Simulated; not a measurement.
# VRu: the crystal squeezed far

The task here is to estimate one member of a computed series from the others.

Program: an electronic-structure code. Level of theory: DFT, r2SCAN, PAW with the program's default frozen-core files, scalar-relativistic. These are calculated values, not measurements.

## Starting point

Symmetry: P4/mmm, No. 123, tetragonal system. The conventional cell has a = 2.944 Å, b = 2.944 Å, c = 3.126 Å, α = 90.00°, β = 90.00°, γ = 90.00°. Around V (site symmetry 4/mmm) lie 8 Ru at 2.60 Å and 4 V at 2.94 Å. Ru (site symmetry 4/mmm) has 8 V at 2.60 Å and 4 Ru at 2.94 Å as nearest neighbours.

Structure file:

```xyz
2
Lattice="2.9440 0.0000 0.0000 0.0000 2.9440 0.0000 0.0000 0.0000 3.1260" Properties=species:S:1:pos:R:3 pbc="T T T"
V     1.4720    1.4720    1.5630
Ru    0.0000    0.0000    0.0000
```

Whether this phase is the stable one at these pressures isn't tested.

Atoms are numbered in the order of the input: V1, Ru2.

Set-up of the first run:

input.yaml reads:

```yaml
crystal:
  lattice:
    - [2.944, 0.0, 0.0]
    - [0.0, 2.944, 0.0]
    - [0.0, 0.0, 3.126]
  atoms:
    - { symbol: V, position: [0.5, 0.5, 0.5], spin: 1.5 }
    - { symbol: Ru, position: [0.0, 0.0, 0.0] }
magnetization:
  spin_polarized: true
kpoints:
  mp_grid: { grid: [12, 12, 12] }
scf:
  occupations: { method: fermi_dirac, width: 0.05 }
hamiltonian:
  xc: r2scan
  pseudopotentials: { kind: paw }
output:
  forces: true
  stress: true
relax:
  f_tol: 0.01
  max_steps: 30
  cell: { stress_tol: 0.05, fix: [volume] }
```

The run is started by

```bash
$ dft run input.yaml --threads 1 --pin off --max-ram 2048MiB --backend cpu --events-out ev --progress --plain --runs-dir out
```

Among the steps run: Shape and atoms relaxed at the given volume, PAW; Volume scaled by 1, PAW; Shape and atoms relaxed at 0.75 of the volume, PAW; Volume scaled by 0.75, PAW; Shape and atoms relaxed at 0.7 of the volume, PAW; Volume scaled by 0.7, PAW; Shape and atoms relaxed at 0.6 of the volume, PAW; More of the same log: shape and atoms relaxed at 0.6 of the volume; Volume scaled by 0.6, PAW.

One of the session's tables, all rows but one given; the rest of the session is left out.

| method | volume over the first | volume (Å³/atom) | pressure (GPa) |
| --- | --- | --- | --- |
| PAW | 1 | ? | ? |
| PAW | 0.75 | 10.160 | 130.78 |
| PAW | 0.7 | 9.483 | 188.77 |
| PAW | 0.6 | 8.128 | 373.88 |

Estimate the missing values for PAW, 1.

As computed: volume (Å³/atom): 13.547; pressure (GPa): -1.86. In the column «volume (Å³/atom)» it is the highest.

Caveats from the session: A fit over so wide a range leans to the high pressures, so B₀ can be off by several per cent. Other magnetic orders may lie lower; this is the state that the run reached. Warnings in the runs' records: seeded moment not kept, gradients without spin orbit, stability check not made, near symmetry operations not taken.

Time and hardware: 8 timed runs behind this (inputs of 2 atoms) took 46 s to 2.9 min of wall time each (median 2.2 min), on one thread of Arm Neoverse V1. The hosts were shared, so the times are rough. The program was a development build.
